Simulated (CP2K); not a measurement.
# C2H3BS (SMILES BSC#C): GFN1-xTB

What is the vertical electron affinity of C2H3BS at GFN1-xTB? 

The results are computed with CP2K 2026.2.

1 further run of the same task is left out (set aside as unsound or not needed).

## (1) The system as given

C2H3BS: 7 atoms, total charge 0, spin state singlet. As SMILES, `BSC#C`. Geometry: relaxed at GFN2-xTB.

Bond lengths: B1–S2 1.752 Å, S2–C3 1.701 Å, C3–C4 1.199 Å, B1–H5 1.166 Å, B1–H6 1.167 Å, C4–H7 1.049 Å. Angles: B1–S2–C3 102.1°, S2–C3–C4 178.5°, S2–B1–H5 120.6°, S2–B1–H6 116.0°, C3–C4–H7 179.1°, H5–B1–H6 123.4°.

## (2) Energy and forces at GFN1-xTB

File molecule.xyz:

```xyz
7

B     -0.717320     1.454900     0.075740
S      0.173880     0.496840     1.240950
C      0.568350    -0.888100     0.336220
C      0.861950    -1.876650    -0.275910
H     -0.890180     1.061750    -1.008140
H     -1.111890     2.485320     0.455820
H      1.115210    -2.734060    -0.824680
```

File mol.inp:

```
&FORCE_EVAL
  METHOD QS
  &DFT
    CHARGE 0
    MULTIPLICITY 1
    # Quickstep
    &QS
      METHOD XTB
      EPS_DEFAULT 1.0E-10
      &XTB
        GFN_TYPE 1
        CHECK_ATOMIC_CHARGES F
      &END XTB
    &END QS
    &POISSON
      PERIODIC NONE
      POISSON_SOLVER ANALYTIC
    &END POISSON
    &SCF
      SCF_GUESS ATOMIC
      EPS_SCF 1.0E-06
      MAX_SCF 40
      &OT ON
        MINIMIZER DIIS
        PRECONDITIONER FULL_ALL
      &END OT
      &OUTER_SCF
        EPS_SCF 1.0E-06
        MAX_SCF 8
      &END OUTER_SCF
    &END SCF
    &PRINT
      &MOMENTS
        PERIODIC F
        REFERENCE COM
        MAX_MOMENT 1
      &END MOMENTS
      &MO_CUBES
        NLUMO 3
        NHOMO -1
        WRITE_CUBE F
      &END MO_CUBES
      &HIRSHFELD OFF
      &END HIRSHFELD
    &END PRINT
  &END DFT
  &SUBSYS
    &CELL
      ABC [angstrom] 14.2 17.2 14.2
      PERIODIC NONE
    &END CELL
    &TOPOLOGY
      COORD_FILE_NAME molecule.xyz
      COORD_FILE_FORMAT XYZ
      &CENTER_COORDINATES
      &END CENTER_COORDINATES
    &END TOPOLOGY
  &END SUBSYS
  # extra output
  &PRINT
    &FORCES ON
    &END FORCES
  &END PRINT
&END FORCE_EVAL

&GLOBAL
  PROJECT mol
  RUN_TYPE ENERGY_FORCE
  PRINT_LEVEL MEDIUM
&END GLOBAL
```

The run is started by

```bash
$ OMP_NUM_THREADS=1 cp2k.psmp -i mol.inp > mol.out 2>&1
```

The program printed:

```text
CP2K| version string:                                       CP2K version 2026.2
 CP2K| Input file name                                                   mol.inp

 GLOBAL| Basis set file name                                           BASIS_SET
 GLOBAL| Potential file name                                           POTENTIAL
 GLOBAL| Coordinate file name                                       molecule.xyz
 GLOBAL| Method name                                                        CP2K
 GLOBAL| Project name                                                        mol
 GLOBAL| Run type                                                   ENERGY_FORCE
 GLOBAL| FFT library                                                       FFTW3
 GLOBAL| Diagonalization library                                       ScaLAPACK
 GLOBAL| Global print level                                               MEDIUM
 GLOBAL| Total number of message passing processes                             1
 GLOBAL| Number of threads for this process                                    1
 GLOBAL| CPU model name                                                  UNKNOWN

 CELL| Volume [angstrom^3]:                                          3468.208000
 CELL| Vector a [angstrom]:      14.200     0.000     0.000   |a| =    14.200000
 CELL| Vector b [angstrom]:       0.000    17.200     0.000   |b| =    17.200000
 CELL| Vector c [angstrom]:       0.000     0.000    14.200   |c| =    14.200000
 CELL| Angle (b,c), alpha [degree]:                                    90.000000
 CELL| Angle (a,c), beta  [degree]:                                    90.000000
 CELL| Angle (a,b), gamma [degree]:                                    90.000000
 CELL| Numerically orthorhombic:                                             YES
 CELL| Periodicity                                                          NONE

 GENERATE|  Preliminary Number of Bonds generated:                             0
 GENERATE|  Achieved consistency in connectivity generation.

 xTB| Parameter file                                             xTB1_parameters
 xTB| Basis expansion STO-NG                                                   6
 xTB| Basis expansion STO-NG for Hydrogen                                      4
 xTB| Repulsive pair potential accuracy                               0.1000E-09
 xTB| Repulsive enhancement factor                                      0.000000
 xTB| Halogen interaction potential                                            T
 xTB| Halogen interaction potential cutoff radius                         20.000
 xTB| Nonbonded interactions                                                   F
 xTB| vdW potential type:                                              DFTD3(BJ)
 xTB| D3 Dispersion: Parameter                                         dftd3.dat
 xTB| Huckel constants ks kp kd                        1.850     2.250     2.000
 xTB| Huckel constants ksp k2sh                                  2.080     2.850
 xTB| Mataga-Nishimoto exponent                                            2.000
 xTB| Repulsion potential exponent                                         1.500
 xTB| Coordination number scaling kcn(s) kcn(p) kc     0.006    -0.003    -0.005
 xTB| Electronegativity scaling                                           -0.007
 xTB| Halogen potential scaling kxr kx2                          1.300     0.440
 xTB| SCC mixer:                                                       AUTO
 xTB| tblite accuracy:                                                 1.000E+00
 xTB| tblite SCC mixer damping:                                            0.400
 xTB| tblite SCC mixer iterations:                                           250
 xTB| tblite SCC mixer memory:                                               250
 xTB| tblite SCC mixer solver:                                         GVD
 xTB| tblite SCC mixer omega0:                                         1.000E-02
 xTB| tblite SCC mixer min weight:                                     1.000E+00
 xTB| tblite SCC mixer max weight:                                     1.000E+05
 xTB| tblite SCC mixer weight factor:                                  1.000E-02

 vdW POTENTIAL|                                                   Pair Potential
 vdW POTENTIAL|          DFT-D3 (Version 3.1)
 vdW POTENTIAL|          Potential Form: S. Grimme et al, JCP 132: 154104 (2010)
 vdW POTENTIAL|          BJ Damping: S. Grimme et al, JCC 32: 1456 (2011)
 vdW POTENTIAL|          Cutoff Radius [Bohr]:                             15.00
 vdW POTENTIAL|          s6 Scaling Factor:                               1.0000
 vdW POTENTIAL|          a1 Damping Factor:                               0.6300
 vdW POTENTIAL|          s8 Scaling Factor:                               2.4000
 vdW POTENTIAL|          a2 Damping Factor:                               5.0000
 vdW POTENTIAL|          Cutoff for CN calculation:                   0.1000E-05

 ATOMIC KIND INFORMATION

  1. Atomic kind: B                                     Number of atoms:       1

     Orbital Basis Set                                              Boron_STO-6G

       Number of orbital shell sets:                                           2
       Number of orbital shells:                                               2
       Number of primitive Cartesian functions:                               12
       Number of Cartesian basis functions:                                    4
       Number of spherical basis functions:                                    4
       Norm type:                                                              2

     AE Potential information for                                          Boron
       Gaussian exponent of the core charge distribution:               2.974420
       Electronic configuration (s p d ...):                       2   1   0   0

  2. Atomic kind: S                                     Number of atoms:       1

     Orbital Basis Set                                             Sulfur_STO-6G

       Number of orbital shell sets:                                           3
       Number of orbital shells:                                               3
       Number of primitive Cartesian functions:                               18
       Number of Cartesian basis functions:                                   10
       Number of spherical basis functions:                                    9
       Norm type:                                                              2

     AE Potential information for                                         Sulfur
       Gaussian exponent of the core charge distribution:               1.922338
       Electronic configuration (s p d ...):                       2   4   0   0

  3. Atomic kind: C                                     Number of atoms:       2

     Orbital Basis Set                                             Carbon_STO-6G

       Number of orbital shell sets:                                           2
       Number of orbital shells:                                               2
       Number of primitive Cartesian functions:                               12
       Number of Cartesian basis functions:                                    4
       Number of spherical basis functions:                                    4
       Norm type:                                                              2

     AE Potential information for                                         Carbon
       Gaussian exponent of the core charge distribution:               3.373250
       Electronic configuration (s p d ...):                       2   2   0   0

  4. Atomic kind: H                                     Number of atoms:       3

     Orbital Basis Set                                           Hydrogen_STO-4G

       Number of orbital shell sets:                                           2
       Number of orbital shells:                                               2
       Number of primitive Cartesian functions:                               16
       Number of Cartesian basis functions:                                    2
       Number of spherical basis functions:                                    2
       Norm type:                                                              2

     AE Potential information for                                       Hydrogen
       Gaussian exponent of the core charge distribution:              12.500000
       Electronic configuration (s p d ...):                       1   0   0   0

 MOLECULE KIND INFORMATION

 All atoms are their own molecule, skipping detailed information

 TOTAL NUMBERS AND MAXIMUM NUMBERS

  Total number of            - Atomic kinds:                                   4
                             - Atoms:                                          7
                             - Shell sets:                                    15
                             - Shells:                                        15
                             - Primitive Cartesian functions:                102
                             - Cartesian basis functions:                     28
                             - Spherical basis functions:                     27

  Maximum angular momentum of the orbital basis functions:                     2

 MODULE QUICKSTEP: ATOMIC COORDINATES IN ANGSTROM

   Atom Kind Element         X             Y             Z       Z(eff)     Mass
      1    1 B     5      6.381020     10.179270      7.059335   3.0000  10.8110
      2    2 S    16      7.272220      9.221210      8.224545   6.0000  32.0650
      3    3 C     6      7.666690      7.836270      7.319815   4.0000  12.0107
      4    3 C     6      7.960290      6.847720      6.707685   4.0000  12.0107
      5    4 H     1      6.208160      9.786120      5.975455   1.0000   1.0079
      6    4 H     1      5.986450     11.209690      7.439415   1.0000   1.0079
      7    4 H     1      8.213550      5.990310      6.158915   1.0000   1.0079

 SCF PARAMETERS         Density guess:                                    ATOMIC
                        --------------------------------------------------------
                        max_scf:                                              40
                        max_scf_history:                                       0
                        max_diis:                                              4
                        --------------------------------------------------------
                        eps_scf:                                        1.00E-06
                        eps_scf_history:                                0.00E+00
                        eps_diis:                                       0.00E+00
                        eps_eigval:                                     1.00E-05
                        --------------------------------------------------------
                        level_shift [a.u.]:                             0.000000
                        --------------------------------------------------------
                        Outer loop SCF in use
                        No variables optimised in outer loop
                        eps_scf                                         1.00E-06
                        max_scf                                                8
                        No outer loop optimization
                        step_size                                       5.00E-01

 PW_GRID| Information for grid number                                          1
 PW_GRID| Cutoff [a.u.]                                                      1.0
 PW_GRID| spherical cutoff:                                                   NO
 PW_GRID|   Bounds   1             -7       7                Points:          15
 PW_GRID|   Bounds   2             -7       7                Points:          15
 PW_GRID|   Bounds   3             -7       7                Points:          15
 PW_GRID| Volume element (a.u.^3)   6.935         Volume (a.u.^3)     23404.6280
 PW_GRID| Grid span                                                    FULLSPACE

 POISSON| Solver                                                        ANALYTIC
 POISSON| Periodicity                                                       NONE

 Extrapolation method: initial_guess

 Number of electrons:                                                         20
 Number of occupied orbitals:                                                 10
 Number of molecular orbitals:                                                10

 Number of orbital functions:                                                 27
 Number of independent orbital functions:                                     27

 SCF WAVEFUNCTION OPTIMIZATION

  ----------------------------------- OT ---------------------------------------
  Minimizer      : DIIS                : direct inversion
                                         in the iterative subspace
                                         using   7 DIIS vectors
                                         safer DIIS on
  Preconditioner : FULL_ALL            : diagonalization, state selective
  Precond_solver : DEFAULT
  stepsize       :    0.15000000                  energy_gap     :    0.08000000
  eps_taylor     :   0.10000E-15                  max_taylor     :             4
  ----------------------------------- OT ---------------------------------------

  Step     Update method      Time    Convergence         Total energy    Change
  ------------------------------------------------------------------------------
     1 OT DIIS     0.15E+00    0.0     0.03005046       -10.8456504589 -1.08E+01
     2 OT DIIS     0.15E+00    0.0     0.03616961       -10.8437053955  1.95E-03
     3 OT DIIS     0.15E+00    0.0     0.00462152       -10.8545502999 -1.08E-02
     4 OT DIIS     0.15E+00    0.0     0.00151545       -10.8547334685 -1.83E-04
     5 OT DIIS     0.15E+00    0.0     0.00038917       -10.8547571376 -2.37E-05
     6 OT DIIS     0.15E+00    0.0     0.00008532       -10.8547591324 -1.99E-06
     7 OT DIIS     0.15E+00    0.0     0.00001499       -10.8547592582 -1.26E-07
     8 OT DIIS     0.15E+00    0.0     0.00000245       -10.8547592648 -6.54E-09
     9 OT DIIS     0.15E+00    0.0     0.00000072       -10.8547592649 -1.27E-10

  *** SCF run converged in     9 steps ***

  Core Hamiltonian energy:                                    -11.05184513924345
  Repulsive potential energy:                                   0.19652950151922
  Electronic energy:                                            0.00225500880755
  DFTB3 3rd order energy:                                       0.00041086543387
  Dispersion energy:                                           -0.00210950141924
  Correction for halogen bonding:                               0.00000000000000

  Total energy:                                               -10.85475926490204

  outer SCF iter =    1 RMS gradient =   0.72E-06 energy =        -10.8547592649
  outer SCF loop converged in   1 iterations or    9 steps

 MULLIKEN POPULATION ANALYSIS

  # Atom   Element   Kind        Atomic population                    Net charge
       1     B          1                 2.777549                      0.222451
       2     S          2                 6.071843                     -0.071843
       3     C          3                 3.954853                      0.045147
       4     C          3                 4.113102                     -0.113102
       5     H          4                 1.077660                     -0.077660
       6     H          4                 1.073739                     -0.073739
       7     H          4                 0.931254                      0.068746
 # Total charge                          20.000000                      0.000000

 TB_DIPOLE| Dipole type                                             non-periodic
 TB_DIPOLE| Ref. Point [Bohr]      13.79514144      16.46702120      14.27669132
 TB_DIPOLE| Moment [a.u.]          -0.03042794       0.01215023      -0.07168380
 TB_DIPOLE| Moment [Debye]         -0.07734011       0.03088280      -0.18220203
 TB_DIPOLE| Derivative [a.u.]       0.00000000       0.00000000       0.00000000

 -------------------------------------------------------------------------------
 ----                             MULTIGRID INFO                            ----
 -------------------------------------------------------------------------------
 total grid count     :          3422              cutoff [a.u.]            1.00

 PW_GRID| Information for grid number                                          2
 PW_GRID| Cutoff [a.u.]                                                      1.0
 PW_GRID| spherical cutoff:                                                   NO
 PW_GRID|   Bounds   1             -7       7                Points:          15
 PW_GRID|   Bounds   2             -7       7                Points:          15
 PW_GRID|   Bounds   3             -7       7                Points:          15
 PW_GRID| Volume element (a.u.^3)   6.935         Volume (a.u.^3)     23404.6280
 PW_GRID| Grid span                                                    FULLSPACE

 POISSON| Solver                                                        ANALYTIC
 POISSON| Periodicity                                                       NONE

  Eigenvalues of the occupied subspace spin            1
 ---------------------------------------------
      -0.88842449     -0.63897077     -0.58916146     -0.57301268
      -0.53484007     -0.49727872     -0.49603017     -0.46167970
      -0.44541544     -0.42986528
 Fermi Energy [eV] :  -11.697229

 ENERGY| Total FORCE_EVAL ( QS ) energy [hartree]            -10.854759264909418

 FORCES| Atomic forces [hartree/bohr]
 FORCES|   Atom     x               y               z               |f|
 FORCES|      1  7.58951777E-04 -1.05316657E-03  5.49872937E-04   1.40979710E-03
 FORCES|      2  4.63352164E-03 -6.26130375E-03  4.39733939E-03   8.94483320E-03
 FORCES|      3 -1.29284619E-03  6.32936427E-03  5.48415883E-03   8.47397789E-03
 FORCES|      4 -7.21040295E-06  1.68253126E-05 -3.34999410E-04   3.35499159E-04
 FORCES|      5 -3.08623614E-03  5.57926990E-04 -8.06313053E-03   8.65160159E-03
 FORCES|      6 -2.59980986E-03  5.73244829E-03  9.52651275E-04   6.36612278E-03
 FORCES|      7  1.59362919E-03 -5.32209454E-03 -2.98589249E-03   6.30713075E-03
 FORCES| Sum     5.31259065E-17  1.88217497E-16 -3.04443970E-16
 FORCES| Total atomic force                                       3.61848475E-16

 MEMORY| Estimated peak process memory [MiB]                                 153

 -------------------------------------------------------------------------------
 ----                             MULTIGRID INFO                            ----
 -------------------------------------------------------------------------------
 total grid count     :          7534              cutoff [a.u.]            1.00

 -------------------------------------------------------------------------------
 -                                                                             -
 -                                T I M I N G                                  -
 -                                                                             -
 -------------------------------------------------------------------------------
 SUBROUTINE                       CALLS  ASD         SELF TIME        TOTAL TIME
                                MAXIMUM       AVERAGE  MAXIMUM  AVERAGE  MAXIMUM
 CP2K                                 1  1.0    0.007    0.007    0.256    0.256
 qs_forces                            1  2.0    0.000    0.000    0.135    0.135
 qs_energies                          1  3.0    0.000    0.000    0.133    0.133
 scf_env_do_scf                       1  4.0    0.000    0.000    0.121    0.121
 scf_env_do_scf_inner_loop            9  5.0    0.001    0.001    0.113    0.113
 qs_init_subsys                       1  2.0    0.003    0.003    0.111    0.111
 qs_scf_new_mos                       9  6.0    0.000    0.000    0.106    0.106
 qs_scf_loop_do_ot                    9  7.0    0.000    0.000    0.106    0.106
 ot_scf_mini                          9  8.0    0.000    0.000    0.101    0.101
 dbcsr_multiply_generic             237 11.1    0.006    0.006    0.099    0.099
 qs_dispersion_pairpot_init           1  3.0    0.096    0.096    0.096    0.096
 ot_mini                              9  9.0    0.000    0.000    0.074    0.074
 qs_ot_get_derivative                 9 10.0    0.000    0.000    0.061    0.061
 qs_ot_get_derivative_taylor          9 11.0    0.000    0.000    0.047    0.047
 make_m2s                           474 12.1    0.004    0.004    0.042    0.042
 -------------------------------------------------------------------------------

 -------------------------------------------------------------------------------
```

It took 0.65 s on 1 thread of Arm Neoverse N1, shared host; peak memory 0.15 GiB.

(Continued in part 2 of 2.)
